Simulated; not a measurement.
# 6 CH3OH in a periodic box: molecular dynamics, part 2 of 3

The plan is to see how the packed molecules move, order and perhaps react. The start is relaxed first. Runs: 210 steps of 0.5 fs under a Langevin thermostat at 250 K; 260 steps of 0.75 fs at constant energy, with velocities drawn for 250 K. The molecules were packed at random to 0.794 g/cm³.

DFT PBE+D3(BJ), plane waves, PAW, scalar-relativistic, no spin polarisation. Earlier steps stand in the parts before.

## (6) What the atoms did

The trajectory, every 11 steps (energies from step 0); msd is the mean square displacement from the start, the centre of mass held:

```csv
time (fs),T (K),potential energy change (meV/atom),msd H (Å²),msd O (Å²),msd C (Å²)
0.0,243,0.0,0.000,0.000,0.000
5.5,173,10.5,0.008,0.001,0.001
11.0,181,10.0,0.020,0.004,0.003
16.5,134,12.6,0.039,0.007,0.007
22.0,167,9.3,0.044,0.011,0.012
27.5,165,11.3,0.048,0.017,0.016
33.0,167,14.2,0.055,0.022,0.020
38.5,174,14.3,0.066,0.028,0.023
44.0,172,18.2,0.079,0.033,0.029
49.5,234,13.9,0.097,0.037,0.033
55.0,234,16.1,0.126,0.042,0.036
60.5,222,19.1,0.151,0.046,0.039
66.0,246,16.9,0.166,0.051,0.045
71.5,209,17.1,0.177,0.057,0.053
77.0,211,19.4,0.200,0.062,0.054
82.5,231,21.0,0.219,0.068,0.055
88.0,211,24.0,0.239,0.074,0.057
93.5,237,24.8,0.248,0.078,0.063
99.0,257,22.8,0.251,0.081,0.070
104.5,286,17.7,0.260,0.086,0.078
105.0,290,17.2,0.261,0.086,0.079
```

time (fs), T (K) and a bar:
```
      0.0        243 #####################
      4.5        183 #########
      9.0        170 ######
     13.5        170 ######
     18.5        140 
     23.0        170 ######
     27.5        165 #####
     32.0        171 ######
     36.5        206 #############
     41.0        197 ############
     45.5        218 ################
     50.0        238 ####################
     55.0        234 ###################
     59.5        219 ################
     64.0        238 ####################
     68.5        235 ###################
     73.0        201 ############
     77.5        211 ##############
     82.0        226 #################
     86.5        214 ###############
     91.5        251 ######################
     96.0        213 ###############
    100.5        255 #######################
    105.0        290 ##############################
```

Pair distribution over the second half of the run:

```csv
r (Å),g H–H,g C–H,g O–H
0.68,0.00,0.00,0.00
0.84,0.00,0.00,1.04
1.00,0.00,8.46,7.59
1.16,0.00,12.36,0.01
1.32,0.00,0.00,0.00
1.48,0.00,0.00,0.00
1.64,0.70,0.00,0.02
1.80,3.36,0.33,0.21
1.96,0.41,1.60,1.87
2.12,0.46,0.25,4.32
2.28,1.17,0.04,0.61
2.44,1.34,0.21,0.46
2.60,1.15,0.63,0.47
2.76,1.26,0.70,0.90
2.92,1.10,0.96,0.63
3.08,0.92,0.88,0.81
3.24,0.87,0.76,0.74
3.40,0.88,1.11,0.80
3.56,0.89,1.43,0.80
```

First peaks of g(r) (not always the tallest), and, where a minimum follows, the mean number of second-named atoms round a first-named one up to the next minimum:

```csv
pair,peak (Å),height,minimum (Å),neighbours
H–H,1.80,3.4,2.04,1.7
C–H,1.08,18.7,1.32,3.0
O–H,1.00,7.6,1.24,1.0
```

## (7) Positions and forces

Positions (Å) and forces (eV/Å):

```xyz
36
Lattice="7.380 0.000 0.000 0.000 7.380 0.000 0.000 0.000 7.380" Properties=species:S:1:pos:R:3:forces:R:3 pbc="T T T" time_fs=35.0 T=188 dE=0.4275
C     7.306    0.362    5.473    0.234   -0.127    0.076
O     6.870    1.280    6.449   -0.004    0.169    0.461
H     8.209    0.690    4.923   -0.301    0.292    0.459
H     6.112    0.852    6.918    0.392    0.313   -0.249
H     7.498   -0.624    5.892    0.255   -0.377    0.258
H     6.508    0.256    4.765   -0.625   -0.276   -1.097
C     6.664    1.190    2.182   -1.193    0.840   -0.477
O     7.175   -0.065    1.748    0.358    0.005    0.362
H     6.482    1.790    1.242    0.355   -0.407    0.906
H     7.369   -0.576    2.554    0.012   -0.056   -0.159
H     5.636    1.041    2.641    0.811    0.277   -0.076
H     7.319    1.796    2.866   -0.311   -0.673   -0.393
C     4.543    5.326    5.856    0.419    0.156    1.237
O     3.339    6.093    5.647    0.590   -0.485    0.202
H     4.194    4.399    6.327    0.116   -0.111   -0.218
H     3.631    6.884    5.179   -0.162    0.392   -0.335
H     5.111    5.133    4.926   -0.261    0.007    0.154
H     5.254    5.792    6.634   -0.814   -0.251   -0.967
C     4.125    4.018    2.014   -0.460   -0.744   -0.313
O     3.146    3.398    1.148    0.393   -1.496    0.025
H     3.911    5.098    1.969    0.203   -0.144    0.087
H     3.325    2.387    1.047   -0.030    1.980    0.340
H     4.029    3.650    3.052   -0.093    0.175   -0.035
H     5.152    3.795    1.682    0.003    0.246   -0.077
C     3.665    1.649    6.098    0.356    0.006   -0.286
O     4.019    0.931    7.310    0.067    1.073   -0.589
H     4.285    2.552    6.070   -0.082   -0.127    0.021
H     3.560    0.093    7.224   -0.447   -0.924    0.077
H     3.932    1.069    5.174   -0.026    0.360    0.386
H     2.602    1.932    6.025    0.198   -0.189    0.251
C     0.906    4.341    3.634   -1.002    1.291   -0.682
O     1.342    3.389    4.538    0.071    0.274    2.650
H     1.069    3.974    2.626    0.128   -0.179   -0.355
H     1.236    3.843    5.445    0.332   -1.200   -1.510
H    -0.206    4.556    3.735    0.723   -0.054   -0.045
H     1.477    5.286    3.748   -0.203   -0.036   -0.089
36
Lattice="7.380 0.000 0.000 0.000 7.380 0.000 0.000 0.000 7.380" Properties=species:S:1:pos:R:3:forces:R:3 pbc="T T T" time_fs=70.0 T=223 dE=0.6387
C     7.242    0.142    5.433    1.057    1.562   -1.233
O     6.781    1.173    6.282   -0.684   -0.724    0.324
H     7.865    0.644    4.649    0.195   -0.422    0.704
H     6.073    0.699    6.783    0.096    0.900    0.299
H     7.762   -0.634    5.974    0.494   -0.447    0.181
H     6.459   -0.279    4.830   -0.957   -0.561   -0.309
C     6.627    1.333    2.111   -0.365   -0.804   -0.007
O     7.174    0.035    1.708   -0.170    0.519    0.386
H     6.657    1.951    1.203   -0.139   -0.110    0.152
H     7.078   -0.576    2.464    0.041    0.252   -0.168
H     5.564    1.188    2.461    0.734    0.346   -0.274
H     7.228    1.836    2.893   -0.096   -0.289   -0.055
C     4.618    5.289    5.844    0.288    2.164   -0.853
O     3.419    6.116    5.779   -0.199   -0.537    0.086
H     4.389    4.512    6.523   -0.268   -0.855    0.961
H     3.284    6.615    4.950    0.554   -0.385    0.101
H     4.878    4.841    4.867    0.018    0.266    0.212
H     5.457    5.937    6.247   -0.610   -0.909   -0.408
C     4.085    3.986    2.127   -0.753    1.428   -0.719
O     3.032    3.419    1.327    0.715   -1.509    0.373
H     3.846    5.066    2.070    0.362    0.038   -0.172
H     3.111    2.415    1.337    0.087    1.224   -0.180
H     3.996    3.819    3.194    0.024   -0.868    0.492
H     5.122    3.864    1.759   -0.338   -0.366    0.008
C     3.702    1.767    6.051   -0.294   -1.777    0.586
O     3.935    0.930    7.246    0.606    1.977    0.039
H     4.052    2.763    6.262    0.371    0.225    0.117
H     3.604    0.052    7.053   -0.478   -0.850   -0.568
H     4.252    1.304    5.200   -0.285    0.513    0.145
H     2.622    1.831    5.862    0.129   -0.079   -0.211
C     0.925    4.307    3.674   -0.971    2.267    0.538
O     1.203    3.249    4.495   -0.023   -1.252    2.798
H     1.353    4.076    2.728    0.132   -0.193   -1.207
H     0.885    3.397    5.448    0.462   -0.158   -1.801
H    -0.175    4.518    3.614    0.323   -0.163   -0.314
H     1.384    5.277    4.010   -0.057   -0.424   -0.021
36
Lattice="7.380 0.000 0.000 0.000 7.380 0.000 0.000 0.000 7.380" Properties=species:S:1:pos:R:3:forces:R:3 pbc="T T T" time_fs=105.0 T=290 dE=0.6210
C     7.326    0.040    5.389    1.193    0.580    0.596
O     6.686    1.089    6.090    1.047    1.098   -1.136
H     8.247    0.461    4.877   -1.108   -0.214    0.260
H     6.031    0.801    6.716   -0.735   -0.756    0.739
H     7.714   -0.703    6.096   -0.044   -0.319    0.036
H     6.673   -0.442    4.667   -0.203   -0.161   -0.464
C     6.603    1.428    2.085   -1.024   -1.744    1.885
O     7.118    0.125    1.662   -0.088    0.439    0.137
H     6.930    2.127    1.366    0.402    0.861   -1.044
H     6.697   -0.593    2.175    0.073    0.522   -0.010
H     5.470    1.378    2.110    0.973    0.270   -0.053
H     6.987    1.752    3.108   -0.292   -0.464   -0.929
C     4.664    5.285    5.821    0.421    0.173    1.280
O     3.368    5.901    5.827    0.476   -0.190   -0.033
H     4.593    4.375    6.400   -0.272   -0.494    0.233
H     3.250    6.329    4.975   -0.126    0.269   -0.406
H     5.130    5.016    4.878   -0.379    0.159   -0.717
H     5.406    5.879    6.380   -0.177    0.283   -0.131
C     4.016    3.998    2.219   -0.085   -1.077   -0.617
O     3.014    3.444    1.293    0.531    1.512    1.093
H     3.862    5.081    2.136    0.062    0.024    0.450
H     3.294    2.591    0.970    0.459   -1.171   -0.127
H     3.899    3.586    3.267   -0.134    0.538   -0.807
H     5.074    3.771    1.907   -0.752    0.118   -0.007
C     3.601    1.713    6.029    0.935   -0.543   -0.513
O     3.937    1.011    7.297   -1.000    0.221   -1.606
H     4.102    2.668    6.115   -0.089    0.391   -0.073
H     3.492    0.163    7.083    0.218   -0.384    0.618
H     4.119    1.194    5.154   -0.654    0.391    0.846
H     2.519    1.868    5.792    0.697   -0.320    0.565
C     1.008    4.335    3.802   -0.106    1.011   -0.325
O     1.191    3.155    4.526   -0.151   -0.459    1.052
H     1.494    4.176    2.849    0.650    0.070   -0.295
H     0.742    3.173    5.404    0.123    0.147   -0.704
H    -0.018    4.505    3.469   -0.748    0.030    0.368
H     1.369    5.285    4.286   -0.091   -0.811   -0.158
```

Reading of run 1. Against a set 250 K the second half averages 230 K with a spread of 21 K (in equilibrium 36 atoms would scatter by about 34 K, over a far longer run). Over the second half H atoms stand 0.4 Å (root mean square) from where they began, and the farthest move is 0.9 Å.

## (8) Run 2

260 steps of 0.75 fs at constant energy, with velocities drawn for 250 K, starting from the last frame of an earlier run, with new velocities.

Contents of input.yaml:

```yaml
accuracy: low
crystal:
  lattice:
    - [7.380323, 0.0, 0.0]
    - [0.0, 7.380323, 0.0]
    - [0.0, 0.0, 7.380323]
  atoms:
    - { symbol: C, position: [0.99262682, 0.00539397, 0.73013422] }
    - { symbol: O, position: [0.9058807, 0.14760293, 0.82520057] }
    - { symbol: H, position: [1.11738736, 0.06244442, 0.66085586] }
    - { symbol: H, position: [0.81712302, 0.10854728, 0.90992149] }
    - { symbol: H, position: [1.04519922, -0.09518706, 0.82602247] }
    - { symbol: H, position: [0.90420162, -0.05994999, 0.63233369] }
    - { symbol: C, position: [0.89465224, 0.19353994, 0.28252228] }
    - { symbol: O, position: [0.96448235, 0.01694296, 0.22524156] }
    - { symbol: H, position: [0.93898271, 0.28826682, 0.18510571] }
    - { symbol: H, position: [0.90739885, -0.0802912, 0.29473908] }
    - { symbol: H, position: [0.74114367, 0.18664345, 0.28594056] }
    - { symbol: H, position: [0.94671788, 0.2373613, 0.42107935] }
    - { symbol: C, position: [0.63192402, 0.71608575, 0.78866846] }
    - { symbol: O, position: [0.45639836, 0.79951716, 0.78952133] }
    - { symbol: H, position: [0.6223251, 0.59285013, 0.86720581] }
    - { symbol: H, position: [0.44036495, 0.85748779, 0.67409703] }
    - { symbol: H, position: [0.69508085, 0.67960413, 0.66100501] }
    - { symbol: H, position: [0.7325238, 0.79661028, 0.86451049] }
    - { symbol: C, position: [0.54412885, 0.54169923, 0.30066774] }
    - { symbol: O, position: [0.40832725, 0.46665562, 0.17524355] }
    - { symbol: H, position: [0.52322139, 0.68848166, 0.28937686] }
    - { symbol: H, position: [0.44631221, 0.35110059, 0.13148978] }
    - { symbol: H, position: [0.52829933, 0.48591643, 0.44270725] }
    - { symbol: H, position: [0.68748599, 0.51088641, 0.25838374] }
    - { symbol: C, position: [0.48788383, 0.23210583, 0.81697095] }
    - { symbol: O, position: [0.53339522, 0.1370148, 0.98874403] }
    - { symbol: H, position: [0.55583467, 0.36143775, 0.82853977] }
    - { symbol: H, position: [0.47312749, 0.02204723, 0.95964621] }
    - { symbol: H, position: [0.55813494, 0.16172038, 0.6983079] }
    - { symbol: H, position: [0.34129896, 0.25315235, 0.78483892] }
    - { symbol: C, position: [0.13662723, 0.58731816, 0.51519448] }
    - { symbol: O, position: [0.16141427, 0.42751327, 0.6132099] }
    - { symbol: H, position: [0.2024259, 0.56582136, 0.38599819] }
    - { symbol: H, position: [0.10049159, 0.42992871, 0.73225231] }
    - { symbol: H, position: [-0.00248646, 0.61045318, 0.47009327] }
    - { symbol: H, position: [0.18555357, 0.71615455, 0.58072793] }
basis:
  ecutwfc: 420.0
kpoints:
  mp_grid: { grid: [1, 1, 1] }
hamiltonian:
  xc: pbe
  dispersion: d3bj
scf:
  occupations: { method: fermi_dirac, width: 0.05 }
  lower_state_search: "off"
md:
  timestep: 0.75
  n_steps: 260
  ensemble: nve
  temperature: 250.0
  initial_velocities: maxwell_boltzmann
  seed: 754085
```

Started as:

```bash
$ dft run input.yaml --threads 1 --pin off --max-ram 3072MiB --backend cpu --events-out ev --progress --plain --runs-dir out
```

The log of the run, shortened:

```text
Warning: md: disabling space-group detection — thermal motion breaks the input geometry's symmetry, so no spatial operation reduces the k-mesh or symmetrises the density; time reversal is kept, so that k and −k are solved as one point where they differ and the mesh holds both, and exact [...]
Warning: RAYON_NUM_THREADS=1 ignored (pool sized by the plan → 1); use --threads N
[...]
Pseudopotentials: kind: paw
Pseudopotential: C, paw, valence charge 4, recommended cutoff 420 eV (normal), C.paw
Pseudopotential: O, paw, valence charge 6, recommended cutoff 420 eV (normal), O.paw
[...]
md step     6: t =     4.50 fs  T =   216.3 K  F+E_penalty+E_count = -5292.36382908 eV  E_kin = 0.978772 eV  conserved = -5291.38505669 eV  (5 SCF iters)
[...]
md step     8: t =     6.00 fs  T =   243.3 K  F+E_penalty+E_count = -5292.49203949 eV  E_kin = 1.100917 eV  conserved = -5291.39112234 eV  (4 SCF iters)
md step     9: t =     6.75 fs  T =   245.2 K  F+E_penalty+E_count = -5292.49797572 eV  E_kin = 1.109175 eV  conserved = -5291.38880049 eV  (5 SCF iters)
md step    10: t =     7.50 fs  T =   244.0 K  F+E_penalty+E_count = -5292.48971524 eV  E_kin = 1.103998 eV  conserved = -5291.38571752 eV  (8 SCF iters)
```

## (9) More of the same log: dynamics from the last frame of the run before

The log, continued, shortened:

```text
md step    11: t =     8.25 fs  T =   249.0 K  F+E_penalty+E_count = -5292.51190204 eV  E_kin = 1.126401 eV  conserved = -5291.38550077 eV  (5 SCF iters)
[...]
md step    25: t =    18.75 fs  T =   244.7 K  F+E_penalty+E_count = -5292.49538030 eV  E_kin = 1.106948 eV  conserved = -5291.38843248 eV  (5 SCF iters)
[...]
  atom   4  H      0.32259955    -0.24717802     0.29950152
  atom   5  H      0.47105729    -0.32894835    -0.43203925
  atom   6  H     -0.81533495    -0.79711214     0.81614810
  atom   7  C      0.94789551     0.98847615     1.18816344
  atom   8  O     -0.04514441     0.75757715     0.41203377
[...]
--- MD trajectory: 260 steps, t = 0.0 → 195.0 fs ---
  final state: T = 271.7 K   F+E_penalty+E_count = -5292.61925383 eV   E_kin = 1.229372 eV
  conserved energy: peak-to-peak 1.183e-2 eV (3.287e-4 eV/atom) over 195.0 fs
```

Wall time 9.9 min (1 thread of Intel Xeon Platinum 8175M at 2.50GHz (Skylake/Cascade Lake), shared host); peak memory 0.57 GiB.

## (10) What the atoms did

One step in 19; energies are changes from step 0; msd is the mean square displacement from the start, the centre of mass held:

```csv
time (fs),T (K),potential energy change (meV/atom),total energy change (meV/atom),msd H (Å²),msd C (Å²),msd O (Å²)
0.0,250,0.0,0.00,0.000,0.000,0.000
14.2,261,-1.4,0.01,0.047,0.006,0.010
28.5,275,-3.2,-0.09,0.162,0.025,0.026
42.8,237,1.8,0.14,0.342,0.055,0.055
57.0,280,-3.8,-0.05,0.550,0.096,0.090
71.2,263,-1.6,-0.04,0.759,0.150,0.121
85.5,230,2.6,0.02,0.947,0.193,0.161
99.8,234,1.9,-0.04,1.133,0.258,0.182
114.0,235,2.0,0.10,1.306,0.286,0.226
128.2,287,-4.7,-0.01,1.424,0.320,0.262
142.5,261,-1.2,0.11,1.576,0.338,0.317
156.8,265,-2.0,-0.03,1.676,0.350,0.355
171.0,268,-2.3,0.02,1.813,0.372,0.401
185.2,309,-7.5,-0.07,1.989,0.388,0.434
195.0,272,-2.8,-0.03,2.095,0.421,0.455
```

time (fs), T (K) and a bar:
```
      0.0        250 ##############
      8.2        249 #############
     17.2        245 ############
     25.5        259 #################
     33.8        263 ###################
     42.8        237 #########
     51.0        233 #######
     59.2        265 ####################
     67.5        248 #############
     76.5        213 
     84.8        248 #############
     93.0        246 ############
    102.0        226 #####
    110.2        224 ####
    118.5        261 ##################
    127.5        285 ###########################
    135.8        241 ###########
    144.0        267 ####################
    152.2        289 #############################
    161.2        279 #########################
    169.5        249 #############
    177.8        291 #############################
    186.8        293 ##############################
    195.0        272 ######################
```

Pair distribution over the second half of the run:

```csv
r (Å),g H–H,g C–H,g O–H
0.68,0.00,0.00,0.00
0.84,0.00,0.00,0.92
1.00,0.00,8.22,7.69
1.16,0.00,12.53,0.00
1.32,0.00,0.00,0.00
1.48,0.02,0.00,0.15
1.64,0.69,0.00,0.45
1.80,3.29,0.22,0.55
1.96,0.73,1.65,1.72
2.12,0.89,0.29,4.08
2.28,1.13,0.15,0.35
2.44,1.05,0.46,0.32
2.60,0.97,0.45,0.66
2.76,1.08,0.47,0.80
2.92,0.90,0.79,0.74
3.08,0.82,1.00,1.11
3.24,0.95,1.01,0.82
3.40,1.00,1.21,0.87
3.56,0.98,1.04,1.04
```

First peaks of g(r) (not always the tallest), and, where a minimum follows, the mean number of second-named atoms round a first-named one up to the next minimum:

```csv
pair,peak (Å),height,minimum (Å),neighbours
H–H,1.80,3.3,2.04,1.8
C–H,1.08,18.5,1.32,3.0
O–H,1.00,7.7,1.16,1.0
```

[end of part 2 of 3]
